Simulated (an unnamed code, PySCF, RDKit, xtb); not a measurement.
# Which structure has the formula CH4BrSiZn+?, part 2 of 2

Task: start from the formula CH4BrSiZn+ (charge +1), draw up candidate structures, narrow them down in stages, and characterise the one that lies lowest at 600 K.

xtb, the unnamed code and PySCF; isolated molecules.

## (12) c784d at CCSD(T)/def2-SVP

File input.yaml:

```yaml
basis:
  gaussian: {orbitals: def2-SVP}
crystal:
  periodic: [false, false, false]
  atoms:
    - {symbol: C, position_ang: [0.289385, -1.129127, -1.042099]}
    - {symbol: Br, position_ang: [3.768522, -1.867731, 1.158876]}
    - {symbol: Si, position_ang: [-0.942884, -2.361271, -0.701574]}
    - {symbol: Zn, position_ang: [1.932336, -1.501746, 0.014228]}
    - {symbol: H, position_ang: [-1.861668, -2.218251, 0.441174]}
    - {symbol: H, position_ang: [-0.970687, -3.631466, -1.447441]}
    - {symbol: H, position_ang: [0.018836, -0.119357, -0.712060]}
    - {symbol: H, position_ang: [0.661943, -1.138613, -2.073035]}
correlation: {method: ccsd_t, frozen_orbitals: {Zn: 5, Br: 9, H: 0, C: 1, Si: 5}}
total_charge: 1
```

The run is started by

```bash
$ dft run input.yaml --threads 2 --pin off --max-ram 4350MiB --events-out events.jsonl --progress --plain --runs-dir runs
```

Standard output, cut to the lines that bear on the results:

```text
Warning: RAYON_NUM_THREADS=2 ignored (pool sized by the plan → 2); use --threads N
Functional definition: HF
  name "HF"
[...]
1126 factors; integrals over basis functions are off by at most 1.0e-3 eV
[...]
mean field -127307.34648680 eV, -4678.4586913710 hartree, gradient 7.0e-6 eV, S^2 0.000000; 0 other end points of the search recorded, 0 dependent functions left out
20 core orbitals not correlated, not the lowest: weight in the atoms' cores, before any rotation towards them, 1.000 or more for the frozen orbitals, at most 0.000 for the correlated occupied ones
reference -127307.34648680 eV, -4678.4586913710 hartree; 24, 24 occupied and 71, 71 virtual orbitals, 1126 factors
second order -22.32993853 eV of doubles, -0.00000000 eV of singles
cycle   1  -21.65426800 eV  change    6.8e-1 eV  update   1.2e-1
[...]
cycle  11  -22.41441622 eV  change    4.1e-5 eV  update   1.6e-5
perturbative correction -0.64643495 eV, -0.0237560463 hartree
Total energy: -127330.40733797 eV, -4679.3061620204 hartree
```

Wall time 26 s (2 threads of Arm Neoverse V2, shared host).

## (13) Free energies and the winner

Energies in kcal/mol from c524c; G adds the thermal terms to the CCSD(T)/def2-SVP + MP2/def2-TZVPP - MP2/def2-SVP energy. The columns left of the relaxed level are at the tight-binding geometries.

```
label                SMILES     spin  GFN2-xTB  HF/STO-3G  r2SCAN-D4/def2-SVP  B3LYP/6-31G*  HF/def2-SVP  MP2/def2-SVP  CCSD(T)/def2-SVP + MP2/def2-TZVPP - MP2/def2-SVP    G  share at equilibrium     T1
c524c       C[SiH+][Zn][Br]  singlet       0.0        0.0                 0.0           0.0          0.0           0.0                                               0.0  0.0                61.3 %  0.011
c784d  [SiH2+][CH2][Zn][Br]  singlet      10.2       15.9                 3.1           0.6          4.8          -0.3                                               0.7  1.0                26.2 %  0.012
c117a       C[Si+]([ZnH])Br  singlet      -0.6       32.6                 3.5           8.3         11.6           6.6                                               0.8  1.9                12.5 %  0.012
```

Lowest found: c524c, `C[SiH+][Zn][Br]`, a singlet of point group Cs. Bond lengths: C1–Si3 1.847 Å, Br2–Zn4 2.190 Å, Si3–Zn4 2.363 Å, C1–H5 1.102 Å, C1–H6 1.102 Å, C1–H7 1.092 Å, Si3–H8 1.485 Å. Angles: C1–Si3–Zn4 127.8°, Br2–Zn4–Si3 179.4°, C1–Si3–H8 111.9°, Zn4–Si3–H8 120.3°, Si3–C1–H5 109.1°, Si3–C1–H6 109.2°, Si3–C1–H7 114.1°, H5–C1–H6 105.3°, H5–C1–H7 109.4°, H6–C1–H7 109.4°.

```xyz
8

C     1.3583   -1.5760   -0.5582
Br    5.2404   -4.7771    2.4515
Si    2.4203   -1.5324    0.9523
Zn    3.8901   -3.2084    1.7375
H     0.3061   -1.4319   -0.2634
H     1.6026   -0.7121   -1.1974
H     1.4488   -2.4960   -1.1402
H     2.2656   -0.2590    1.7010
```

## (14) Density, orbitals and dipole (PBE0/def2-TZVPD)

File input.yaml:

```yaml
crystal:
  periodic: [false, false, false]
  atoms:
    - {symbol: C, position_ang: [1.358321, -1.576002, -0.558226]}
    - {symbol: Br, position_ang: [5.240369, -4.777128, 2.451497]}
    - {symbol: Si, position_ang: [2.420271, -1.532443, 0.952314]}
    - {symbol: Zn, position_ang: [3.890126, -3.208382, 1.737465]}
    - {symbol: H, position_ang: [0.306077, -1.431851, -0.263403]}
    - {symbol: H, position_ang: [1.602621, -0.712094, -1.197374]}
    - {symbol: H, position_ang: [1.448785, -2.495977, -1.140246]}
    - {symbol: H, position_ang: [2.265645, -0.259032, 1.701000]}
basis:
  gaussian: {orbitals: def2-TZVPD}
magnetization: {spin_polarized: false}
output: {forces: true, orbitals: {seedname: orbitals}}
hamiltonian: {xc: pbe0}
total_charge: 1
```

The run is started by

```bash
$ dft run input.yaml --threads 2 --pin off --max-ram 4350MiB --events-out events.jsonl --progress --plain --runs-dir runs
```

Standard output, cut to the lines that bear on the results:

```text
Warning: RAYON_NUM_THREADS=2 ignored (pool sized by the plan → 2); use --threads N
Functional definition: PBE0
  name "PBE0"
[...]
1683 factors; their error is unknown
[...]
mean field -127420.78228416 eV, -4682.6273800345 hartree, gradient 2.4e-5 eV, S^2 0.000000; 0 other end points of the search recorded, 0 dependent functions left out
[...]
reference -127420.78232648 eV, -4682.6273815897 hartree; 44, 44 occupied and 180, 180 virtual orbitals, 1683 factors
[...]
Atom 3 at     3.890126    -3.208382     1.737465 Å, force     0.121787    -0.152729     0.057454 eV/Å
Atom 4 at     0.306077    -1.431851    -0.263403 Å, force     0.112636     0.000112     0.041034 eV/Å
Atom 5 at     1.602621    -0.712094    -1.197374 Å, force     0.020618    -0.051444     0.105954 eV/Å
Atom 6 at     1.448785    -2.495977    -1.140246 Å, force     0.017300     0.071711     0.079695 eV/Å
Atom 7 at     2.265645    -0.259032     1.701000 Å, force    -0.002690    -0.011019    -0.012952 eV/Å
Dipole moment:    -1.455433     1.536320    -0.878120 e Å
```

Wall time 14 s (2 threads of Arm Neoverse V2, shared host); peak memory 0.83 GiB.

## (15) Frequencies after a tight-binding relaxation (GFN2-xTB)

File start.xyz:

```xyz
8
c524c
C      1.358321    -1.576002    -0.558226
Br     5.240369    -4.777128     2.451497
Si     2.420271    -1.532443     0.952314
Zn     3.890126    -3.208382     1.737465
H      0.306077    -1.431851    -0.263403
H      1.602621    -0.712094    -1.197374
H      1.448785    -2.495977    -1.140246
H      2.265645    -0.259032     1.701000
```

The run is started by

```bash
$ xtb start.xyz --gfn 2 --ohess tight --chrg 1
```

Standard output, cut to the lines that bear on the results:

```text
[...]
         ::                     SUMMARY                     ::
         :::::::::::::::::::::::::::::::::::::::::::::::::::::
         :: total energy             -10.134819440918 Eh    ::
         :: gradient norm              0.000075840304 Eh/a0 ::
         :: HOMO-LUMO gap              1.796172645405 eV    ::
         ::.................................................::
         :: SCC energy               -10.212337689128 Eh    ::
         :: -> isotropic ES            0.150680163897 Eh    ::
         :: -> anisotropic ES         -0.007994116690 Eh    ::
         :: -> anisotropic XC         -0.010320757596 Eh    ::
         :: -> dispersion             -0.003999630255 Eh    ::
         :: repulsion energy           0.077518248210 Eh    ::
         :: add. restraining           0.000000000000 Eh    ::
         :: total charge               1.000000000000 e     ::
         :::::::::::::::::::::::::::::::::::::::::::::::::::::
[...]
          | TOTAL ENERGY              -10.134819440914 Eh   |
          | TOTAL ENTHALPY            -10.082182754958 Eh   |
          | TOTAL FREE ENERGY         -10.126453756743 Eh   |
          | GRADIENT NORM               0.000075827621 Eh/α |
[...]
```

## (16) Electronic excitations (TD-CAM-B3LYP/def2-SVPD)

An in-house driver calls PySCF's response routines at TD-CAM-B3LYP/def2-SVPD; it has no typed input.

Standard output:

```text
coarse grid: 36256 points
cycle   1  E = -4682.7423948342  dE = -8.996e-01  |g| = 6.204e-01  |ddm| = 3.263e+00
cycle   2  E = -4682.7366904754  dE =  5.704e-03  |g| = 7.564e-01  |ddm| = 2.136e+00
cycle   3  E = -4682.8512045677  dE = -1.145e-01  |g| = 9.199e-02  |ddm| = 1.108e+00
cycle   4  E = -4682.8524603777  dE = -1.256e-03  |g| = 2.053e-02  |ddm| = 1.517e-01
cycle   5  E = -4682.8525955483  dE = -1.352e-04  |g| = 8.188e-03  |ddm| = 5.373e-02
cycle   6  E = -4682.8526133380  dE = -1.779e-05  |g| = 2.187e-03  |ddm| = 1.331e-02
cycle   7  E = -4682.8526154217  dE = -2.084e-06  |g| = 3.952e-04  |ddm| = 5.104e-03
final grid: 70736 points
cycle   8  E = -4682.8525601796  dE = -2.586e-07  |g| = 3.321e-04  |ddm| = 2.300e-03
cycle   9  E = -4682.8525602009  dE = -2.130e-08  |g| = 4.120e-04  |ddm| = 8.682e-04
cycle  10  E = -4682.8525602238  dE = -2.296e-08  |g| = 4.884e-05  |ddm| = 4.255e-04
cycle  11  E = -4682.8525602266  dE = -2.809e-09  |g| = 2.186e-05  |ddm| = 1.690e-04
cycle  12  E = -4682.8525602272  dE = -6.021e-10  |g| = 5.760e-06  |ddm| = 9.754e-05
converged SCF energy = -4682.8525602272

Static polarisability (au): isotropic 80.157, principal 56.420 66.059 117.991

Singlet excitations
state   eV       nm        f      main configurations
  1   3.2478    381.7   0.00000   H->L 0.98
  2   3.3923    365.5   0.03262   H-1->L 0.98
  3   3.5430    349.9   0.00283   H-2->L 0.81, H-3->L 0.18
  4   4.8890    253.6   0.00013   H-4->L 0.97
  5   5.2495    236.2   0.00159   H-3->L 0.72, H-2->L 0.16, H-1->L+2 0.09
  6   5.4158    228.9   0.00221   H-1->L+1 0.90
  7   5.4423    227.8   0.01482   H->L+2 0.94
  8   5.4795    226.3   0.02198   H-1->L+2 0.83

Triplet excitations (Tamm-Dancoff, eV): 2.7934 3.1707 3.2152
```

The roots found:

```
excited state  energy (eV)  strength
            1        3.248    0.0000
            2        3.392    0.0326
            3        3.543    0.0028
            4        4.889    0.0001
            5        5.250    0.0016
            6        5.416    0.0022
            7        5.442    0.0148
            8        5.479    0.0220
```

## (17) NMR shieldings (GIAO PBE0/pcSseg-1)

An in-house driver calls PySCF's response routines at GIAO PBE0/pcSseg-1; it has no typed input.

Standard output:

```text
coarse grid: 36256 points
cycle   1  E = -4681.9702482318  dE = -1.091e+00  |g| = 1.250e+00  |ddm| = 2.755e+00
cycle   2  E = -4681.4821688352  dE =  4.881e-01  |g| = 2.114e+00  |ddm| = 2.195e+00
cycle   3  E = -4682.0907582707  dE = -6.086e-01  |g| = 3.775e-01  |ddm| = 1.795e+00
cycle   4  E = -4682.1154338939  dE = -2.468e-02  |g| = 1.024e-01  |ddm| = 4.867e-01
cycle   5  E = -4682.1166092146  dE = -1.175e-03  |g| = 2.085e-02  |ddm| = 9.114e-02
cycle   6  E = -4682.1166801213  dE = -7.091e-05  |g| = 1.042e-02  |ddm| = 2.916e-02
cycle   7  E = -4682.1166987478  dE = -1.863e-05  |g| = 2.852e-03  |ddm| = 1.170e-02
cycle   8  E = -4682.1167012706  dE = -2.523e-06  |g| = 5.820e-04  |ddm| = 3.630e-03
final grid: 70736 points
cycle   9  E = -4682.1167112964  dE = -1.005e-07  |g| = 7.029e-04  |ddm| = 1.458e-03
cycle  10  E = -4682.1167112416  dE =  5.483e-08  |g| = 9.068e-04  |ddm| = 1.167e-03
cycle  11  E = -4682.1167114137  dE = -1.721e-07  |g| = 1.163e-04  |ddm| = 5.966e-04
cycle  12  E = -4682.1167114150  dE = -1.263e-09  |g| = 3.568e-05  |ddm| = 7.335e-05
cycle  13  E = -4682.1167114151  dE = -1.492e-10  |g| = 5.916e-06  |ddm| = 2.599e-05
converged SCF energy = -4682.1167114151

GIAO shielding tensors (ppm)
atom      isotropic    diamagn.    paramagn.     s11        s22        s33       span
  0 C      153.463     256.992    -103.530     92.681    171.447    196.261    103.580
  1 Br    2536.861    3120.465    -583.604   2300.797   2363.792   2945.996    645.199
  2 Si    -181.476     877.609   -1059.085   -672.740   -244.933    373.244   1045.985
  3 Zn    1736.925    2519.569    -782.644   1298.805   1408.899   2503.072   1204.268
  4 H       28.799      32.566      -3.767     24.777     26.120     35.501     10.723
  5 H       28.765      30.595      -1.830     24.768     26.080     35.448     10.679
  6 H       27.586      27.385       0.201     24.079     27.835     30.844      6.764
  7 H       21.600      27.210      -5.610     19.911     21.840     23.050      3.138
```

Isotropic shieldings, averaged over atoms that the bond graph makes equivalent (absolute, not shifts; non-relativistic, which misses 10 ppm and more beside bromine and heavier atoms):

```csv
atoms,shielding (ppm)
C1,153.5
Br2,2536.9
Si3,-181.5
Zn4,1736.9
"H5, H6, H7",28.38
H8,21.60
```

## (18) One electron fewer at the same geometry (PBE0/def2-TZVPD)

Changes to input.yaml since step 14:

```diff
@@ -12,6 +12,9 @@
 basis:
-  gaussian: {orbitals: def2-TZVPD}
-magnetization: {spin_polarized: false}
-output: {forces: true, orbitals: {seedname: orbitals}}
-hamiltonian: {xc: pbe0}
-total_charge: 1
+  gaussian:
+    orbitals: def2-TZVPD
+total_charge: 2
+magnetization:
+  spin_polarized: true
+  initial_magnetization: 1
+hamiltonian:
+  xc: pbe0
```

The run is started by

```bash
$ dft run input.yaml --threads 2 --pin off --max-ram 4350MiB --events-out events.jsonl --progress --plain --runs-dir runs
```

Standard output, cut to the lines that bear on the results:

```text
Warning: RAYON_NUM_THREADS=2 ignored (pool sized by the plan → 2); use --threads N
Functional definition: PBE0
  name "PBE0"
[...]
1683 factors; their error is unknown
[...]
mean field -127406.26583335 eV, -4682.0939103070 hartree, gradient 6.3e-6 eV, S^2 0.753512; 5 other end points of the search recorded, 0 dependent functions left out
reference -127406.26587264 eV, -4682.0939117508 hartree; 44, 43 occupied and 180, 181 virtual orbitals, 1683 factors
Total energy: -127406.26587264 eV, -4682.0939117508 hartree
```

It took 2.4 min on 2 threads of Arm Neoverse V2, shared host; peak memory 1.6 GiB.

Difference from the parent: 14.52 eV.

## (19) One electron more at the same geometry (PBE0/def2-TZVPD)

File input.yaml:

```yaml
crystal:
  periodic: [false, false, false]
  atoms:
    - symbol: C
      position_ang: [1.358321, -1.576002, -0.558226]
    - symbol: Br
      position_ang: [5.240369, -4.777128, 2.451497]
    - symbol: Si
      position_ang: [2.420271, -1.532443, 0.952314]
    - symbol: Zn
      position_ang: [3.890126, -3.208382, 1.737465]
    - symbol: H
      position_ang: [0.306077, -1.431851, -0.263403]
    - symbol: H
      position_ang: [1.602621, -0.712094, -1.197374]
    - symbol: H
      position_ang: [1.448785, -2.495977, -1.140246]
    - symbol: H
      position_ang: [2.265645, -0.259032, 1.701000]
basis:
  gaussian:
    orbitals: def2-TZVPD
magnetization:
  spin_polarized: true
  initial_magnetization: 1
hamiltonian:
  xc: {name: PBE0}
scf:
  lower_state_search: "off"
```

The run is started by

```bash
$ dft run input.yaml --threads 2 --pin off --max-ram 4350MiB --events-out events.jsonl --progress --plain --runs-dir runs
```

Standard output, cut to the lines that bear on the results:

```text
Warning: RAYON_NUM_THREADS=2 ignored (pool sized by the plan → 2); use --threads N
Functional definition: PBE0
  name "PBE0"
[...]
1683 factors; their error is unknown
[...]
mean field -127428.03551492 eV, -4682.8939313484 hartree, gradient 6.8e-6 eV, S^2 0.757293; 0 other end points of the search recorded, 0 dependent functions left out
reference -127428.03556740 eV, -4682.8939332773 hartree; 45, 44 occupied and 179, 180 virtual orbitals, 1683 factors
Total energy: -127428.03556740 eV, -4682.8939332773 hartree
Checks for a lower state left out: stability, starts, cluster_reference, orbital_swaps, neighbouring_geometries, increment
```

Wall time 13 s (2 threads of Arm Neoverse V2, shared host); peak memory 0.92 GiB.

Parent less the species with the added electron: 7.25 eV.

## (20) The triplet at the same geometry (PBE0/def2-TZVPD)

File input.yaml:

```yaml
crystal:
  periodic: [false, false, false]
  atoms:
    - {symbol: C, position_ang: [1.358321, -1.576002, -0.558226]}
    - {symbol: Br, position_ang: [5.240369, -4.777128, 2.451497]}
    - {symbol: Si, position_ang: [2.420271, -1.532443, 0.952314]}
    - {symbol: Zn, position_ang: [3.890126, -3.208382, 1.737465]}
    - {symbol: H, position_ang: [0.306077, -1.431851, -0.263403]}
    - {symbol: H, position_ang: [1.602621, -0.712094, -1.197374]}
    - {symbol: H, position_ang: [1.448785, -2.495977, -1.140246]}
    - {symbol: H, position_ang: [2.265645, -0.259032, 1.701000]}
basis:
  gaussian: {orbitals: def2-TZVPD}
total_charge: 1
magnetization: {spin_polarized: true, initial_magnetization: 2}
hamiltonian: {xc: {name: PBE0}}
```

The run is started by

```bash
$ dft run input.yaml --threads 2 --pin off --max-ram 4350MiB --events-out events.jsonl --progress --plain --runs-dir runs
```

Standard output, cut to the lines that bear on the results:

```text
Warning: RAYON_NUM_THREADS=2 ignored (pool sized by the plan → 2); use --threads N
Functional definition: PBE0
  name "PBE0"
[...]
1683 factors; their error is unknown
[...]
mean field -127418.10914686 eV, -4682.5291440507 hartree, gradient 8.5e-7 eV, S^2 2.009089; 6 other end points of the search recorded, 0 dependent functions left out
reference -127418.10918860 eV, -4682.5291455846 hartree; 45, 43 occupied and 179, 181 virtual orbitals, 1683 factors
Total energy: -127418.10918860 eV, -4682.5291455846 hartree
```

Run time: 2.2 min. Hardware: 2 threads of Arm Neoverse V2, shared host; peak memory 1.6 GiB.

It lies 2.67 eV above the singlet.

## (21) Outcome

The summary covers parts 1 to 2.

| quantity | value |
| --- | --- |
| lowest structure found | C[SiH+][Zn][Br], singlet, Cs |
| next finalist | [SiH2+][CH2][Zn][Br], singlet, 1.0 kcal/mol higher in G |
| share at equilibrium, among the finalists | 61.3 % |
| funnel | 60 starts, 33 minima at GFN2-xTB, 12 screening runs, 1 rescued, 6 relaxed, 3 ranked |
| harmonic wavenumbers, lowest and highest (B3LYP/6-31G*) | 40 and 3167 cm⁻¹ |
| rotational constants, same geometry | 0.6244, 0.02289, 0.02218 cm⁻¹ |
| HOMO energy (PBE0/def2-TZVPD) | -12.24 eV |
| LUMO energy (PBE0/def2-TZVPD) | -8.99 eV |
| HOMO–LUMO gap (PBE0/def2-TZVPD) | 3.24 eV |
| lowest excitation (TD-CAM-B3LYP/def2-SVPD) | 3.25 eV (f = 0.000) |
| strongest of the states computed, same level | 3.39 eV (f = 0.033) |
| lowest triplet excitation, same level, Tamm-Dancoff | 2.79 eV |
| vertical ionisation energy | 14.52 eV |
| vertical recombination energy (electron added) | 7.25 eV |
| vertical triplet less singlet | +2.67 eV |

**Reading.** `C[SiH+][Zn][Br]` comes out lowest. Its margin of 1.0 kcal/mol is inside the likely error of CCSD(T)/def2-SVP + MP2/def2-TZVPP - MP2/def2-SVP with harmonic terms (about 1.5 kcal/mol), so the order of the first two is not settled. HF/STO-3G, r2SCAN-D4/def2-SVP, B3LYP/6-31G* and HF/def2-SVP already put its bonding pattern lowest among the structures in one piece; GFN2-xTB favours the singlet C[Si+]([ZnH])Br; MP2/def2-SVP favours the singlet [SiH2+][CH2][Zn][Br]. 2 minima inside the window were never screened. Lowest found is not proven lowest: the search is finite, and each finalist counts with one conformer. Patterns outside the rules of the enumeration were met only by chance.
